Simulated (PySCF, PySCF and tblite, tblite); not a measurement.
# C4H8SSe: a path driven as ring inversion, and NMR exchange, part 2 of 2

PySCF and tblite. Atoms count from 0.

### 13 Shieldings, saddle of leg 3: PBE0/pcSseg-1 in cyclohexane

The job: settings as JSON, then the geometry in Å.

```
{"job": {"kind": "nmr", "xc": "PBE0", "basis": "pcSseg-1", "solvent": "cyclohexane", "pop": false}, "charge": 0, "multiplicity": 1}
C     -1.066877    -0.152982    -0.645800
C     -0.754951     1.121358     0.126821
S      0.906408     1.737474    -0.290195
C      1.994373     0.383268     0.261107
Se     1.250754    -1.389062     0.759299
C     -0.635514    -1.397212     0.102633
H     -2.145526    -0.226511    -0.811418
H     -0.582883    -0.103196    -1.624157
H     -1.415041     1.937585    -0.162054
H     -0.816710     0.969154     1.205064
H      2.706486     0.216082    -0.548033
H      2.527763     0.721511     1.151390
H     -0.725496    -2.284931    -0.524956
H     -1.242786    -1.532537     1.000298
```

Standard output:

```text
coarse grid: 54144 points
cycle   1  E = -2956.0397557906  dE = -4.564e-01  |g| = 6.840e-01  |ddm| = 3.562e+00
cycle   2  E = -2956.0472873071  dE = -7.532e-03  |g| = 4.187e-01  |ddm| = 4.860e-01
cycle   3  E = -2956.0613917726  dE = -1.410e-02  |g| = 1.251e-01  |ddm| = 3.389e-01
cycle   4  E = -2956.0643530202  dE = -2.961e-03  |g| = 3.357e-02  |ddm| = 1.517e-01
cycle   5  E = -2956.0646603293  dE = -3.073e-04  |g| = 6.357e-03  |ddm| = 3.534e-02
cycle   6  E = -2956.0646698806  dE = -9.551e-06  |g| = 1.430e-03  |ddm| = 8.519e-03
final grid: 112632 points
cycle   7  E = -2956.0646824722  dE =  5.003e-07  |g| = 2.103e-03  |ddm| = 3.827e-03
cycle   8  E = -2956.0646810292  dE =  1.443e-06  |g| = 3.217e-03  |ddm| = 4.696e-03
cycle   9  E = -2956.0646835963  dE = -2.567e-06  |g| = 1.481e-04  |ddm| = 2.738e-03
cycle  10  E = -2956.0646836024  dE = -6.166e-09  |g| = 3.234e-05  |ddm| = 1.940e-04
cycle  11  E = -2956.0646836026  dE = -1.819e-10  |g| = 6.180e-06  |ddm| = 2.685e-05
converged SCF energy = -2956.0646836026

GIAO shielding tensors (ppm)
atom      isotropic    diamagn.    paramagn.     s11        s22        s33       span
  0 C      156.866     245.897     -89.031    130.298    163.276    177.023     46.726
  1 C      156.264     248.759     -92.496    149.483    157.374    161.934     12.452
  2 S      514.956    1054.366    -539.410    404.683    443.235    696.948    292.264
  3 C      159.189     246.076     -86.887    123.485    174.556    179.526     56.042
  4 Se    1731.917    2995.512   -1263.595   1578.036   1604.965   2012.750    434.713
  5 C      153.298     245.153     -91.855    126.221    163.727    169.946     43.726
  6 H       29.209      28.852       0.357     24.297     27.003     36.327     12.031
  7 H       29.819      29.533       0.286     26.691     28.149     34.617      7.926
  8 H       29.361      29.394      -0.032     23.744     27.056     37.284     13.540
  9 H       28.883      29.849      -0.966     25.706     26.773     34.171      8.465
 10 H       27.654      28.442      -0.788     20.348     26.971     35.644     15.296
 11 H       27.719      28.328      -0.609     20.073     27.088     35.996     15.923
 12 H       28.453      28.517      -0.064     21.929     26.807     36.623     14.694
 13 H       28.432      29.102      -0.669     22.408     27.012     35.877     13.469
```

Wall time 17 s (1 thread of Arm Neoverse V2, shared host); peak memory 0.87 GiB.

In short: HOMO -6.06 eV, LUMO -0.12 eV; dipole 2.03 D.

### 14 Single-point energy, saddle of leg 1: PBE0/pcSseg-1 in cyclohexane

The job: settings as JSON, then the geometry in Å.

```
{"job": {"kind": "sp", "xc": "PBE0", "basis": "pcSseg-1", "solvent": "cyclohexane", "pop": false}, "charge": 0, "multiplicity": 1}
C     -1.255480    -0.035228     0.043809
C     -0.489191     1.176761    -0.468085
S      0.810738     1.661992     0.710099
C      1.897039     0.199181     0.744740
Se     1.325005    -1.519662    -0.067922
C     -0.634485    -1.340074    -0.410251
H     -1.305283     0.010205     1.134387
H     -2.280264    -0.008814    -0.337571
H     -0.034036     0.989356    -1.441316
H     -1.126142     2.057566    -0.529779
H      2.823964     0.456187     0.228767
H      2.108791     0.001846     1.796355
H     -0.740497    -1.457668    -1.490871
H     -1.100158    -2.191646     0.087638
```

Standard output:

```text
coarse grid: 54144 points
cycle   1  E = -2956.0397759875  dE = -4.560e-01  |g| = 6.840e-01  |ddm| = 3.562e+00
cycle   2  E = -2956.0473082477  dE = -7.532e-03  |g| = 4.187e-01  |ddm| = 4.861e-01
cycle   3  E = -2956.0614112164  dE = -1.410e-02  |g| = 1.251e-01  |ddm| = 3.389e-01
cycle   4  E = -2956.0643731342  dE = -2.962e-03  |g| = 3.358e-02  |ddm| = 1.517e-01
cycle   5  E = -2956.0646805199  dE = -3.074e-04  |g| = 6.358e-03  |ddm| = 3.535e-02
cycle   6  E = -2956.0646900745  dE = -9.555e-06  |g| = 1.430e-03  |ddm| = 8.523e-03
final grid: 112632 points
cycle   7  E = -2956.0646772867  dE =  5.228e-07  |g| = 2.109e-03  |ddm| = 3.920e-03
cycle   8  E = -2956.0646758127  dE =  1.474e-06  |g| = 3.239e-03  |ddm| = 4.727e-03
cycle   9  E = -2956.0646784208  dE = -2.608e-06  |g| = 1.456e-04  |ddm| = 2.758e-03
cycle  10  E = -2956.0646784268  dE = -5.987e-09  |g| = 3.268e-05  |ddm| = 1.953e-04
cycle  11  E = -2956.0646784270  dE = -1.901e-10  |g| = 5.917e-06  |ddm| = 2.614e-05
converged SCF energy = -2956.0646784270
```

Run time: 8.6 s. Hardware: 1 thread of Arm Neoverse V2, shared host; peak memory 0.71 GiB.

This run: HOMO -6.06 eV, LUMO -0.12 eV; dipole 2.03 D.

**Single-point energy, minimum 1: PBE0/pcSseg-1 in cyclohexane**

The job: settings as JSON, then the geometry in Å.

```
{"job": {"kind": "sp", "xc": "PBE0", "basis": "pcSseg-1", "solvent": "cyclohexane", "pop": false}, "charge": 0, "multiplicity": 1}
C     -1.346896    -0.107903    -0.292585
C     -0.555275     1.191373    -0.143840
S      1.108389     1.061784    -0.877513
C      1.903934     0.220576     0.504007
Se     0.840202    -1.304840     1.235088
C     -0.469511    -1.351716    -0.236487
H     -2.097954    -0.145531     0.499640
H     -1.865559    -0.112600    -1.254484
H     -1.054785     2.018501    -0.644129
H     -0.406943     1.447405     0.905807
H      2.862377    -0.156999     0.149951
H      2.056969     0.927235     1.320865
H      0.113073    -1.462786    -1.153323
H     -1.066897    -2.249861    -0.080213
```

Standard output:

```text
coarse grid: 54144 points
cycle   1  E = -2956.0482616052  dE = -4.248e-01  |g| = 6.852e-01  |ddm| = 3.606e+00
cycle   2  E = -2956.0537526259  dE = -5.491e-03  |g| = 4.288e-01  |ddm| = 4.891e-01
cycle   3  E = -2956.0692902054  dE = -1.554e-02  |g| = 1.372e-01  |ddm| = 3.697e-01
cycle   4  E = -2956.0731773499  dE = -3.887e-03  |g| = 3.364e-02  |ddm| = 1.682e-01
cycle   5  E = -2956.0734732807  dE = -2.959e-04  |g| = 6.024e-03  |ddm| = 3.568e-02
cycle   6  E = -2956.0734815878  dE = -8.307e-06  |g| = 1.293e-03  |ddm| = 8.019e-03
final grid: 112632 points
cycle   7  E = -2956.0734739243  dE =  2.771e-07  |g| = 1.778e-03  |ddm| = 3.718e-03
cycle   8  E = -2956.0734730653  dE =  8.590e-07  |g| = 2.619e-03  |ddm| = 4.079e-03
cycle   9  E = -2956.0734747269  dE = -1.662e-06  |g| = 1.735e-04  |ddm| = 2.292e-03
cycle  10  E = -2956.0734747350  dE = -8.152e-09  |g| = 3.330e-05  |ddm| = 2.156e-04
cycle  11  E = -2956.0734747352  dE = -1.960e-10  |g| = 4.337e-06  |ddm| = 2.531e-05
converged SCF energy = -2956.0734747352
```

Wall time 8.8 s (1 thread of Arm Neoverse V2, shared host); peak memory 0.7 GiB.

In short: HOMO -6.11 eV, LUMO -0.08 eV; dipole 1.43 D.

**Single-point energy, saddle of leg 2: PBE0/pcSseg-1 in cyclohexane**

The job: settings as JSON, then the geometry in Å.

```
{"job": {"kind": "sp", "xc": "PBE0", "basis": "pcSseg-1", "solvent": "cyclohexane", "pop": false}, "charge": 0, "multiplicity": 1}
C     -1.179016    -0.102394    -0.534031
C     -0.723668     1.214828     0.075778
S      0.995410     1.655338    -0.339580
C      1.909900     0.219545     0.348315
Se     0.834926    -0.972628     1.454711
C     -0.447663    -1.343541     0.001785
H     -2.248678    -0.199719    -0.333877
H     -1.045548    -0.048239    -1.616465
H     -1.314255     2.042144    -0.314744
H     -0.809551     1.196037     1.164086
H      2.304771    -0.362919    -0.486454
H      2.730403     0.604735     0.953197
H      0.139108    -1.828200    -0.781764
H     -1.146139    -2.074988     0.409042
```

Standard output:

```text
coarse grid: 54144 points
cycle   1  E = -2956.0443160660  dE = -4.305e-01  |g| = 6.934e-01  |ddm| = 3.631e+00
cycle   2  E = -2956.0498666158  dE = -5.551e-03  |g| = 4.458e-01  |ddm| = 5.435e-01
cycle   3  E = -2956.0669438702  dE = -1.708e-02  |g| = 1.319e-01  |ddm| = 3.967e-01
cycle   4  E = -2956.0702986356  dE = -3.355e-03  |g| = 3.390e-02  |ddm| = 1.640e-01
cycle   5  E = -2956.0706052981  dE = -3.067e-04  |g| = 5.853e-03  |ddm| = 3.602e-02
cycle   6  E = -2956.0706133818  dE = -8.084e-06  |g| = 1.038e-03  |ddm| = 8.231e-03
final grid: 112632 points
cycle   7  E = -2956.0706305507  dE =  2.994e-08  |g| = 1.268e-03  |ddm| = 3.411e-03
cycle   8  E = -2956.0706302852  dE =  2.655e-07  |g| = 1.723e-03  |ddm| = 3.219e-03
cycle   9  E = -2956.0706309392  dE = -6.540e-07  |g| = 1.521e-04  |ddm| = 1.677e-03
cycle  10  E = -2956.0706309454  dE = -6.192e-09  |g| = 3.309e-05  |ddm| = 1.905e-04
cycle  11  E = -2956.0706309457  dE = -2.419e-10  |g| = 2.787e-06  |ddm| = 2.918e-05
converged SCF energy = -2956.0706309457
```

Wall time 8.9 s (1 thread of Arm Neoverse V2, shared host); peak memory 0.7 GiB.

Key values: HOMO -6.22 eV, LUMO -0.05 eV; dipole 1.96 D.

### 15 Single-point energy, minimum 2: PBE0/pcSseg-1 in cyclohexane

The job: settings as JSON, then the geometry in Å.

```
{"job": {"kind": "sp", "xc": "PBE0", "basis": "pcSseg-1", "solvent": "cyclohexane", "pop": false}, "charge": 0, "multiplicity": 1}
C     -0.905688    -0.113087    -0.644116
C     -0.797518     1.157195     0.185485
S      0.901889     1.838188     0.207724
C      1.867625     0.297926     0.196259
Se     1.085389    -1.137889     1.274564
C     -0.533492    -1.362695     0.144058
H     -1.939388    -0.229998    -0.982144
H     -0.284463    -0.017481    -1.537417
H     -1.407191     1.959699    -0.226224
H     -1.096344     0.972510     1.219325
H      1.981842    -0.063175    -0.826618
H      2.843693     0.534376     0.617026
H     -0.355693    -2.207542    -0.523963
H     -1.327826    -1.629127     0.843914
```

Standard output:

```text
coarse grid: 54144 points
cycle   1  E = -2956.0471505340  dE = -4.303e-01  |g| = 6.859e-01  |ddm| = 3.601e+00
cycle   2  E = -2956.0546113962  dE = -7.461e-03  |g| = 4.242e-01  |ddm| = 5.170e-01
cycle   3  E = -2956.0692436713  dE = -1.463e-02  |g| = 1.258e-01  |ddm| = 3.536e-01
cycle   4  E = -2956.0721985985  dE = -2.955e-03  |g| = 3.305e-02  |ddm| = 1.513e-01
cycle   5  E = -2956.0724963104  dE = -2.977e-04  |g| = 5.785e-03  |ddm| = 3.502e-02
cycle   6  E = -2956.0725041553  dE = -7.845e-06  |g| = 1.030e-03  |ddm| = 8.010e-03
final grid: 112632 points
cycle   7  E = -2956.0725471980  dE =  7.180e-09  |g| = 1.246e-03  |ddm| = 3.399e-03
cycle   8  E = -2956.0725469682  dE =  2.298e-07  |g| = 1.669e-03  |ddm| = 3.234e-03
cycle   9  E = -2956.0725475736  dE = -6.054e-07  |g| = 1.529e-04  |ddm| = 1.648e-03
cycle  10  E = -2956.0725475799  dE = -6.264e-09  |g| = 3.317e-05  |ddm| = 1.906e-04
cycle  11  E = -2956.0725475802  dE = -2.656e-10  |g| = 2.316e-06  |ddm| = 2.915e-05
converged SCF energy = -2956.0725475802
```

It took 8.8 s on 1 thread of Arm Neoverse V2, shared host; peak memory 0.7 GiB.

This run: HOMO -6.19 eV, LUMO 0.04 eV; dipole 2.56 D.

### 16 Kinetics and line shapes

The job: settings as JSON, then the geometry in Å.

```
{"job": {"smiles": "C1CSC[Se]C1", "charge": 0, "mult": 1, "motion": "ring", "what": "6-membered ring", "atoms": [0, 1, 2, 3, 4, 5], "ring": [0, 1, 2, 3, 4, 5], "study": "path", "level": {"kind": "nmr", "xc": "PBE0", "basis": "pcSseg-1", "solvent": "cyclohexane"}, "fields": [400, 500, 700], "first": 0, "seed": 576, "kind": "path"}, "charge": 0, "multiplicity": 1}
C     -1.286503    -0.097614    -0.041809
C     -0.549194     1.200192    -0.339574
S      0.713940     1.599582     0.911860
C      1.828769     0.211348     0.625151
Se     1.021048    -1.541381     1.028169
C     -0.440175    -1.337480    -0.283146
H     -1.636972    -0.083296     0.993089
H     -2.163459    -0.149932    -0.694320
H     -0.056965     1.163578    -1.313398
H     -1.235437     2.045696    -0.317240
H      2.150257     0.211634    -0.417348
H      2.682259     0.338918     1.287737
H      0.013291    -1.319468    -1.277719
H     -1.041537    -2.242250    -0.183619
```

Standard output:

```text
stationary points (kcal/mol above the start)
  n  kind          group   xTB      DFT    lowest mode
  0  minimum      C1       0.00     0.00     142.0
  1  saddle       C1       8.21     9.19    -142.1
  2  intermediate C1       3.34     3.41      79.2
  3  saddle       C1       5.62     5.25     -86.4
  4  intermediate C1       4.03     4.02      80.6
  5  saddle       C1       8.21     9.18    -142.0
  6  minimum      C1       0.00     0.00     141.6

GFN2-xTB energies: T/K, barrier G, reaction G (kcal/mol), k forward, k back (1/s)
 150.00     7.91     0.00       9.47       9.51
 200.00     7.94     0.00   8.72e+03   8.75e+03
 250.00     8.01     0.00   5.21e+05   5.22e+05
 298.15     8.09     0.00   7.25e+06   7.26e+06
 350.00     8.20     0.00   5.44e+07   5.45e+07
 400.00     8.32     0.00    2.3e+08    2.3e+08
 500.00     8.62     0.00   1.69e+09   1.69e+09

PBE0/pcSseg-1 + D3(BJ), IEF-PCM cyclohexane energies: T/K, barrier G, reaction G (kcal/mol), k forward, k back (1/s)
 150.00     8.88     0.00      0.359       0.36
 200.00     8.92     0.00        750        752
 250.00     8.98     0.00   7.34e+04   7.35e+04
 298.15     9.07     0.00   1.41e+06   1.41e+06
 350.00     9.18     0.00   1.36e+07   1.36e+07
 400.00     9.30     0.00   6.89e+07   6.89e+07
 500.00     9.60     0.00   6.57e+08   6.58e+08
```

Barriers by level (kcal/mol; entropies in cal/(mol K)). 

```
                                      level   ΔE‡  with zero-point   ΔH‡   ΔS‡  ΔG‡ (298 K)  ΔE of reaction  k at 298 K (1/s)  effective ΔG‡
                                   GFN2-xTB  8.21             7.95  7.70  -1.3         8.09            0.00           7.2e+06           8.09
PBE0/pcSseg-1 + D3(BJ), IEF-PCM cyclohexane  9.19             8.93  8.67  -1.3         9.07            0.00           1.4e+06           9.06
```

Sites that the driver pairs across this motion, and where their lines would merge (no couplings; faster rotations or exchange between molecules can average them sooner):

```
nucleus  sites: shielding (ppm)  proton frequency (MHz)  spread (Hz)  coalescence (K)  lines at 298 K
     1H  H10: 27.29; H11: 28.23                     400          377              201               1
     1H  H10: 27.29; H11: 28.23                     500          471              203               1
     1H  H10: 27.29; H11: 28.23                     700          660              206               1
     1H  H12: 28.62; H13: 29.03                     400          167              194               1
     1H  H12: 28.62; H13: 29.03                     500          208              196               1
     1H  H12: 28.62; H13: 29.03                     700          292              199               1
     1H    H6: 29.69; H7: 29.39                     400          121              191               1
     1H    H6: 29.69; H7: 29.39                     500          151              193               1
     1H    H6: 29.69; H7: 29.39                     700          211              196               1
```

### 17 What came out

The summary covers parts 1 to 2.

| quantity | value |
| --- | --- |
| barrier (PBE0/pcSseg-1 + D3(BJ), IEF-PCM cyclohexane) | ΔE‡ 9.2, ΔG‡(298 K) 9.1 kcal/mol |
| barrier (GFN2-xTB) | ΔE‡ 8.2 kcal/mol |
| rate at 298 K | 1.4e+06 s⁻¹ |
| end of the path | the start, renumbered or mirrored |
| coalescence of 1H H10 | 206 K at 700 MHz |

What this shows: The barrier is 9.2 kcal/mol at the DFT level (xTB: 8.2); with thermal terms and the count of paths the DFT value gives a rate of 1.4e+06 s⁻¹ at 298 K. An error of 1.4 kcal/mol changes that rate tenfold. The 1H lines of H10 and its partners, 660 Hz apart at 700 MHz, merge at 206 K, so by this path alone the exchange at 298 K is fast for them; other paths were not followed. It was not proven that each saddle links the two ends.
